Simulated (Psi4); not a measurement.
# C2HBF (SMILES C#C[B]F): UMP2.5/6-31++G(d,p) (Cartesian functions), part 2 of 2

Psi4 1.11. Earlier steps stand in the parts before.

## Step 3: The singlet cation at the same level

File calc.dat:

```
memory 1600 MB

molecule {
  1 1
  C      0.474210     1.182570    -0.300500
  C      0.054740     0.071670    -0.013790
  B     -0.121090    -1.312180     0.405000
  F     -1.161060    -2.103920     0.468170
  H      0.753200     2.161860    -0.558870
}

set {
  basis     6-31++G**
  reference uhf
  scf_type  direct
  mp_type   conv
}

e_tot, wfn = energy("mp2.5", return_wfn=True)
```

The run is started by

```
$ psi4 calc.dat calc.out -n 1
```

calc.out:

```text
Psi4 1.11 release

   => Loading Basis Set <=

    Name: 6-31++G**
    Role: ORBITAL
    Keyword: BASIS

         ---------------------------------------------------------
                                   SCF
                              UHF Reference
                        1 Threads,   1525 MiB Core
         ---------------------------------------------------------

  ==> Geometry <==

    Molecular point group: c1
    Full point group: C1

    Geometry (in Angstrom), charge = 1, multiplicity = 1:

       Center              X                  Y                   Z               Mass
    ------------   -----------------  -----------------  -----------------  -----------------
         C            0.770215653233     1.858518257924    -0.464426937012    12.000000000000
         C            0.350745653233     0.747618257924    -0.177716937012    12.000000000000
         B            0.174915653233    -0.636231742076     0.241073062988    11.009305360000
         F           -0.865054346767    -1.427971742076     0.304243062988    18.998403162730
         H            1.049205653233     2.837808257924    -0.722796937012     1.007825032230

  Running in c1 symmetry.

  Rotational constants: A =      5.55093  B =      0.13318  C =      0.13006 [cm^-1]
  Rotational constants: A = 166412.71425  B =   3992.49579  C =   3898.95908 [MHz]
  Nuclear repulsion =   75.665677248031173

  Charge       = 1
  Multiplicity = 1
  Electrons    = 26
  Nalpha       = 13
  Nbeta        = 13

  ==> Algorithm <==

  SCF Algorithm Type is DIRECT.
  DIIS enabled.
  MOM disabled.
  Fractional occupation disabled.
  Guess Type is SAD.
  Energy threshold   = 1.00e-08
  Density threshold  = 1.00e-08
  Integral threshold = 1.00e-12

  ==> Primary Basis <==

  Basis Set: 6-31++G**
    Blend: 6-31++G**
    Number of shells: 36
    Number of basis functions: 82
    Number of Cartesian functions: 82
    Spherical Harmonics?: false
    Max angular momentum: 2

   => Loading Basis Set <=

    Name: (6-31++G** AUX)
    Role: JKFIT
    Keyword: DF_BASIS_SCF

  Starting with a DF guess...

  ==> Integral Setup <==

  DFHelper Memory: AOs need 0.025 GiB; user supplied 1.118 GiB.
  SCF_SUBTYPE=INCORE selected. In-core MEM_DF algorithm will be used.
  Using in-core AOs.

  ==> MemDFJK: Density-Fitted J/K Matrices <==

    J tasked:                   Yes
    K tasked:                   Yes
    wK tasked:                   No
    Memory [MiB]:              1144
    Algorithm:                 Core
    Schwarz Cutoff:           1E-12
    Mask sparsity (%):       1.8144
    Fitting Condition:        1E-10

   => Auxiliary Basis Set <=

  Basis Set: (6-31++G** AUX)
    Blend: AUG-CC-PVDZ-JKFIT
    Number of shells: 124
    Number of basis functions: 439
    Number of Cartesian functions: 439
    Spherical Harmonics?: false
    Max angular momentum: 3

  Minimum eigenvalue in the overlap matrix is 1.7426782588E-05.
  Reciprocal condition number of the overlap matrix is 2.0562216561E-06.
    Using symmetric orthogonalization.

  ==> Pre-Iterations <==

  SCF Guess: Superposition of Atomic Densities via on-the-fly atomic UHF (no occupation information).

   -------------------------
    Irrep   Nso     Nmo
   -------------------------
     A         82      82
   -------------------------
    Total      82      82
   -------------------------

  ==> Iterations <==

                           Total Energy        Delta E     RMS |[F,P]|

   @DF-UHF iter SAD:  -199.08124673081679   -1.99081e+02   0.00000e+00
   @DF-UHF iter   1:  -199.99757247296597   -9.16326e-01   4.94471e-03 ADIIS/DIIS
   @DF-UHF iter   2:  -200.06513561897199   -6.75631e-02   2.68210e-03 ADIIS/DIIS
   @DF-UHF iter   3:  -200.08420076843754   -1.90651e-02   4.80670e-04 ADIIS/DIIS
   @DF-UHF iter   4:  -200.08495964235470   -7.58874e-04   1.86051e-04 ADIIS/DIIS
   @DF-UHF iter   5:  -200.08510362130835   -1.43979e-04   4.71160e-05 DIIS
   @DF-UHF iter   6:  -200.08511864849336   -1.50272e-05   2.48942e-05 DIIS
   @DF-UHF iter   7:  -200.08512315188557   -4.50339e-06   7.10244e-06 DIIS
   @DF-UHF iter   8:  -200.08512415015844   -9.98273e-07   4.08994e-06 DIIS
   @DF-UHF iter   9:  -200.08512476667218   -6.16514e-07   2.20897e-06 DIIS
   @DF-UHF iter  10:  -200.08512500120077   -2.34529e-07   5.52206e-07 DIIS
   @DF-UHF iter  11:  -200.08512501066210   -9.46133e-09   8.51657e-08 DIIS
   @DF-UHF iter  12:  -200.08512501073483   -7.27312e-11   1.96672e-08 DIIS
   @DF-UHF iter  13:  -200.08512501073898   -4.14957e-12   3.74199e-09 DIIS

  DF guess converged.

  ==> DirectJK: Integral-Direct J/K Matrices <==

    J tasked:                  Yes
    K tasked:                  Yes
    wK tasked:                  No
    Integrals threads:           1
    Screening Type:           CSAM
    Screening Cutoff:        1E-12
    Incremental Fock:           No

   @UHF iter  14:  -200.08536681244732   -2.00085e+02   8.72404e-06 DIIS
   @UHF iter  15:  -200.08536702645608   -2.14009e-07   1.45143e-06 DIIS
   @UHF iter  16:  -200.08536703221461   -5.75852e-09   7.15789e-07 DIIS
   @UHF iter  17:  -200.08536703356572   -1.35111e-09   2.22759e-07 DIIS
   @UHF iter  18:  -200.08536703376535   -1.99634e-10   6.69524e-08 DIIS
   @UHF iter  19:  -200.08536703380651   -4.11546e-11   3.69058e-08 DIIS
   @UHF iter  20:  -200.08536703382060   -1.40972e-11   1.56772e-08 DIIS
   @UHF iter  21:  -200.08536703382643   -5.82645e-12   9.44850e-09 DIIS
  Energy and wave function converged.

  ==> Post-Iterations <==

   @Spin Contamination Metric:  -3.907985047E-14
   @S^2 Expected:                0.000000000E+00
   @S^2 Observed:               -3.907985047E-14
   @S   Expected:                0.000000000E+00
   @S   Observed:                0.000000000E+00

    Orbital Energies [Eh]
    ---------------------

    Alpha Occupied:

       1A    -26.633737     2A    -11.562575     3A    -11.496398
       4A     -8.075457     5A     -1.919681     6A     -1.304842
       7A     -1.091961     8A     -1.035523     9A     -0.973719
      10A     -0.968618    11A     -0.940596    12A     -0.676229
      13A     -0.672949

    Alpha Virtual:

      14A     -0.257480    15A     -0.198458    16A     -0.109389
      17A     -0.078213    18A     -0.067162    19A     -0.061725
      20A     -0.048419    21A     -0.040976    22A     -0.004633
      23A      0.007965    24A      0.032514    25A      0.038676
      26A      0.050030    27A      0.055092    28A      0.081775
      29A      0.093994    30A      0.099068    31A      0.186411
      32A      0.191812    33A      0.195258    34A      0.213438
      35A      0.260752    36A      0.310587    37A      0.347806
      38A      0.391059    39A      0.452781    40A      0.520890
      41A      0.661314    42A      0.667901    43A      0.674845
      44A      0.785430    45A      0.785954    46A      0.814352
      47A      0.875010    48A      0.965816    49A      1.021660
      50A      1.119449    51A      1.162353    52A      1.238280
      53A      1.308697    54A      1.445124    55A      1.520499
      56A      1.533184    57A      1.547792    58A      1.611224
      59A      1.622346    60A      1.645829    61A      1.657557
      62A      1.692512    63A      1.866717    64A      1.897990
      65A      1.939999    66A      1.962557    67A      2.021993
      68A      2.072289    69A      2.217520    70A      2.305683
      71A      2.449595    72A      2.489938    73A      2.631083
      74A      3.015707    75A      3.024783    76A      3.245581
      77A      3.396546    78A      3.652079    79A      3.854817
      80A      4.672807    81A      5.153222    82A      5.582789

    Beta Occupied:

       1A    -26.633737     2A    -11.562575     3A    -11.496398
       4A     -8.075457     5A     -1.919681     6A     -1.304842
       7A     -1.091961     8A     -1.035523     9A     -0.973719
      10A     -0.968618    11A     -0.940596    12A     -0.676229
      13A     -0.672949

    Beta Virtual:

      14A     -0.257480    15A     -0.198458    16A     -0.109389
      17A     -0.078213    18A     -0.067162    19A     -0.061725
      20A     -0.048419    21A     -0.040976    22A     -0.004633
      23A      0.007965    24A      0.032514    25A      0.038676
      26A      0.050030    27A      0.055092    28A      0.081775
      29A      0.093994    30A      0.099068    31A      0.186411
      32A      0.191812    33A      0.195258    34A      0.213438
      35A      0.260752    36A      0.310587    37A      0.347806
      38A      0.391059    39A      0.452781    40A      0.520890
      41A      0.661314    42A      0.667901    43A      0.674845
      44A      0.785430    45A      0.785954    46A      0.814352
      47A      0.875010    48A      0.965816    49A      1.021660
      50A      1.119449    51A      1.162353    52A      1.238280
      53A      1.308697    54A      1.445124    55A      1.520499
      56A      1.533184    57A      1.547792    58A      1.611224
      59A      1.622346    60A      1.645829    61A      1.657557
      62A      1.692512    63A      1.866717    64A      1.897990
      65A      1.939999    66A      1.962557    67A      2.021993
      68A      2.072289    69A      2.217520    70A      2.305683
      71A      2.449595    72A      2.489938    73A      2.631083
      74A      3.015707    75A      3.024783    76A      3.245581
      77A      3.396546    78A      3.652079    79A      3.854817
      80A      4.672807    81A      5.153222    82A      5.582789

    Final Occupation by Irrep:
              A
    DOCC [    13 ]
    SOCC [     0 ]
    NA   [    13 ]
    NB   [    13 ]

  @UHF Final Energy:  -200.08536703382643

   => Energetics <=

    Nuclear Repulsion Energy =             75.6656772480311730
    One-Electron Energy =                -416.7975187300875177
    Two-Electron Energy =                 141.0464744482299295
    Total Energy =                       -200.0853670338264294

  UHF NO Occupations:
  HONO-2 :   11  A 2.0000000
  HONO-1 :   12  A 2.0000000
  HONO-0 :   13  A 2.0000000
  LUNO+0 :   14  A 0.0000000
  LUNO+1 :   15  A 0.0000000
  LUNO+2 :   16  A 0.0000000
  LUNO+3 :   17  A 0.0000000

Computation Completed

Properties will be evaluated at   0.000000,   0.000000,   0.000000 [a0]

Properties computed using the SCF density matrix

 Multipole Moments:

 ------------------------------------------------------------------------------------
     Multipole            Electronic (a.u.)      Nuclear  (a.u.)        Total (a.u.)
 ------------------------------------------------------------------------------------

 L = 1.  Multiply by 2.5417464519 to convert [e a0] to [Debye]
 Dipole X            :         -0.2810525            1.6328417            1.3517893
 Dipole Y            :         -3.9357395            4.6141877            0.6784482
 Dipole Z            :          1.2294225           -1.1945097            0.0349128
 Magnitude           :                                                    1.5128930

 ------------------------------------------------------------------------------------

	total time  =          3 seconds =       0.05 minutes
 MINTS: Wrapper to libmints.

   Calculation information:
      Number of threads:                 1
      Number of atoms:                   5
      Number of AO shells:              36
      Number of SO shells:              36
      Number of primitives:             74
      Number of atomic orbitals:        82
      Number of basis functions:        82

      Number of irreps:                  1
      Integral cutoff                 1.00e-12
      Number of functions per irrep: [  82 ]

 OEINTS: Overlap, kinetic, potential, dipole, and quadrupole integrals
         stored in file 35.

      Computing two-electron integrals...done
      Computed 5412359 non-zero two-electron integrals.
        Stored in file 33.

  Module OCC Options:
  ----------------------------------------------------------------------------
  ACTIVE                        => (empty)
  BASIS_RELATIVISTIC            => (empty)
  BENCH                         => (empty)
  CACHELEVEL                    => (empty)
  CCL_ENERGY                    => (empty)
  CC_MAXITER                    => (empty)
  CC_TYPE                       => (empty)
  CEPA_OS_SCALE                 => (empty)
  CEPA_SOS_SCALE                => (empty)
  CEPA_SS_SCALE                 => (empty)
  CEPA_TYPE                     => (empty)
  CI_TYPE                       => (empty)
  CUBEPROP_BASIS_FUNCTIONS      => (empty)
  CUBEPROP_FILEPATH             => (empty)
  CUBEPROP_ISOCONTOUR_THRESHOLD => (empty)
  CUBEPROP_ORBITALS             => (empty)
  CUBEPROP_TASKS                => (empty)
  CUBIC_BASIS_TOLERANCE         => (empty)
  CUBIC_BLOCK_MAX_POINTS        => (empty)
  CUBIC_GRID_OVERAGE            => (empty)
  CUBIC_GRID_SPACING            => (empty)
  CUTOFF                        => (empty)
  DDX                           => (empty)
  DEBUG                         => (empty)
  DERTYPE                       => (empty)
  DF_BASIS_CC                   => (empty)
  DIE_IF_NOT_CONVERGED          => (empty)
  DIIS_MAX_VECS                 => (empty)
  DIIS_MIN_VECS                 => (empty)
  DKH_ORDER                     => (empty)
  DOCC                          => (empty)
  DO_DIIS                       => (empty)
  DO_LEVEL_SHIFT                => (empty)
  DO_SCS                        => (empty)
  DO_SOS                        => (empty)
  E3_SCALE                      => (empty)
  EA_POLES                      => (empty)
  EKT_EA                        => (empty)
  EKT_IP                        => (empty)
  EP_EA_POLES                   => (empty)
  EP_IP_POLES                   => (empty)
  EP_MAXITER                    => (empty)
  EXTERNAL_POTENTIAL_SYMMETRY   => (empty)
  E_CONVERGENCE                 => 1e-06           !
  FREEZE_CORE                   => (empty)
  FREEZE_CORE_POLICY            => (empty)
  FROZEN_DOCC                   => (empty)
  FROZEN_UOCC                   => (empty)
  INTEGRAL_PACKAGE              => (empty)
  IP_POLES                      => (empty)
  LEVEL_SHIFT                   => (empty)
  LITERAL_CFOUR                 => (empty)
  LS_THC_BASIS_TOLERANCE        => (empty)
  LS_THC_DF                     => (empty)
  LS_THC_PRUNING_SCHEME         => (empty)
  LS_THC_RADIAL_POINTS          => (empty)
  LS_THC_SPHERICAL_POINTS       => (empty)
  LS_THC_S_EPSILON              => (empty)
  LS_THC_WEIGHTS_TOLERANCE      => (empty)
  MAT_NUM_COLUMN_PRINT          => (empty)
  MAX_MOGRAD_CONVERGENCE        => (empty)
  MAX_RADIAL_MOMENT             => (empty)
  MBIS_D_CONVERGENCE            => (empty)
  MBIS_MAXITER                  => (empty)
  MBIS_PRUNING_SCHEME           => (empty)
  MBIS_RADIAL_POINTS            => (empty)
  MBIS_SPHERICAL_POINTS         => (empty)
  MOGRAD_DAMPING                => (empty)
  MOLDEN_WITH_VIRTUAL           => (empty)
  MO_MAXITER                    => (empty)
  MO_READ                       => (empty)
  MO_STEP_MAX                   => (empty)
  MO_WRITE                      => (empty)
  MP2_OS_SCALE                  => (empty)
  MP2_SOS_SCALE                 => (empty)
  MP2_SOS_SCALE2                => (empty)
  MP2_SS_SCALE                  => (empty)
  MP2_TYPE                      => (empty)
  MP_TYPE                       => CONV            !
  NAT_ORBS                      => (empty)
  NUM_FROZEN_DOCC               => (empty)
  NUM_FROZEN_UOCC               => (empty)
  NUM_GPUS                      => (empty)
  OCC_ORBS_PRINT                => (empty)
  OEPROP                        => (empty)
  OPT_METHOD                    => (empty)
  ORBITAL_OPTIMIZER_PACKAGE     => (empty)
  ORB_OPT                       => FALSE           !
  ORB_RESP_SOLVER               => (empty)
  ORTH_TYPE                     => (empty)
  OS_SCALE                      => (empty)
  PARENT_SYMMETRY               => (empty)
  PCG_BETA_TYPE                 => (empty)
  PCG_CONVERGENCE               => (empty)
  PCG_MAXITER                   => (empty)
  PCM                           => (empty)
  PE                            => (empty)
  PRINT                         => (empty)
  PRINT_NOONS                   => (empty)
  PROPERTIES                    => (empty)
  PROPERTIES_ORIGIN             => (empty)
  PUREAM                        => (empty)
  QC_MODULE                     => (empty)
  RAS1                          => (empty)
  RAS2                          => (empty)
  RAS3                          => (empty)
  RAS4                          => (empty)
  RELATIVISTIC                  => (empty)
  RELAXED                       => (empty)
  REMP_A                        => (empty)
  RESTRICTED_DOCC               => (empty)
  RESTRICTED_UOCC               => (empty)
  RMS_MOGRAD_CONVERGENCE        => (empty)
  R_CONVERGENCE                 => (empty)
  SCF_TYPE                      => DIRECT          !
  SCREENING                     => (empty)
  SCS_TYPE                      => (empty)
  SOCC                          => (empty)
  SOS_TYPE                      => (empty)
  SPIN_SCALE_TYPE               => NONE            !
  SS_SCALE                      => (empty)
  SYMMETRIZE                    => (empty)
  TPDM_ABCD_TYPE                => (empty)
  WFN                           => (empty)
  WFN_TYPE                      => OMP2.5          !
  WRITER_FILE_LABEL             => (empty)
  ZORA_BASIS_TOLERANCE          => (empty)
  ZORA_NR_DEBUG                 => (empty)
  ZORA_PRUNING_SCHEME           => (empty)
  ZORA_RADIAL_POINTS            => (empty)
  ZORA_SPHERICAL_POINTS         => (empty)

 ==============================================================================
 ==============================================================================
 ==============================================================================

                             MP2.5

 ==============================================================================
 ==============================================================================
 ==============================================================================

	MO spaces per irreps...

	IRREP   FC   AOCC  BOCC  AVIR    BVIR  FV
	==========================================
	   A     0    13    13    69     69     0
	==========================================

	Computing MP2 energy using SCF MOs (Canonical MP2)...
	==============================================================================
	Nuclear Repulsion Energy (a.u.)    :    75.66567724803117
	SCF Energy (a.u.)                  :  -200.08536703382643
	REF Energy (a.u.)                  :  -200.08536703382643
	Alpha-Alpha Contribution (a.u.)    :    -0.06653363084366
	Alpha-Beta Contribution (a.u.)     :    -0.37564564059521
	Beta-Beta Contribution (a.u.)      :    -0.06653363084366
	Scaled_SS Correlation Energy (a.u.):    -0.04435575389577
	Scaled_OS Correlation Energy (a.u.):    -0.45077476871425
	SCS-MP2 Total Energy (a.u.)        :  -200.58049755643646
	SOS-MP2 Total Energy (a.u.)        :  -200.57370636660019
	SCSN-MP2 Total Energy (a.u.)       :  -200.31956541439612
	SCS-MP2-VDW Total Energy (a.u.)    :  -200.63272708463194
	SOS-PI-MP2 Total Energy (a.u.)     :  -200.61127093065971
	MP2 Correlation Energy (a.u.)      :    -0.50871290228253
	MP2 Total Energy (a.u.)            :  -200.59407993610895
	==============================================================================

	Computing MP2.5 energy using SCF MOs (Canonical MP2.5)...
	==============================================================================
	Nuclear Repulsion Energy (a.u.)    :    75.66567724803117
	SCF Energy (a.u.)                  :  -200.08536703382643
	REF Energy (a.u.)                  :  -200.08536703382643
	Alpha-Alpha Contribution (a.u.)    :    -0.06272322096689
	Alpha-Beta Contribution (a.u.)     :    -0.38227232368080
	Beta-Beta Contribution (a.u.)      :    -0.06272322096689
	0.5 Energy Correction (a.u.)       :     0.00099413666794
	MP2.5 Correlation Energy (a.u.)    :    -0.50771876561458
	MP2.5 Total Energy (a.u.)          :  -200.59308579944101
	==============================================================================

	total time  =          7 seconds =       0.12 minutes

    Psi4 run time: 0:00:09.61
```

Run time: 11 s. Hardware: 1 thread of INTEL XEON PLATINUM 8581C at 2.30GHz (Emerald Rapids), shared host; peak memory 0.54 GiB.

## Step 4: Results

The summary covers parts 1 to 2.

At UMP2.5/6-31++G** (Cartesian functions):

| quantity | value |
| --- | --- |
| doublet C2HBF: total energy | -200.88046 Eh |
| doublet C2HBF: HOMO energy (Hartree–Fock orbitals) (highest over α and β) | -9.32 eV |
| doublet C2HBF: LUMO energy (Hartree–Fock orbitals) (lowest over α and β) | 1.03 eV |
| doublet C2HBF: correlation energy | -494.2 mEh |
| doublet C2HBF: ⟨S²⟩ of the reference determinant | 0.889 |
| singlet cation: total energy | -200.59309 Eh |
| singlet cation: HOMO energy (Hartree–Fock orbitals) | -18.31 eV |
| singlet cation: LUMO energy (Hartree–Fock orbitals) | -7.01 eV |
| singlet cation: HOMO–LUMO gap (Hartree–Fock orbitals) | 11.31 eV |
| singlet cation: correlation energy | -507.7 mEh |
| vertical ionisation energy (to the singlet cation) | 7.820 eV |

What this shows: The vertical ionisation energy comes to 7.82 eV (180 kcal/mol). Only the singlet of the ionised species was computed; a triplet could lie lower. ⟨S²⟩ (doublet C2HBF) is 0.89 where a pure doublet has 0.75: the reference is spin-contaminated.
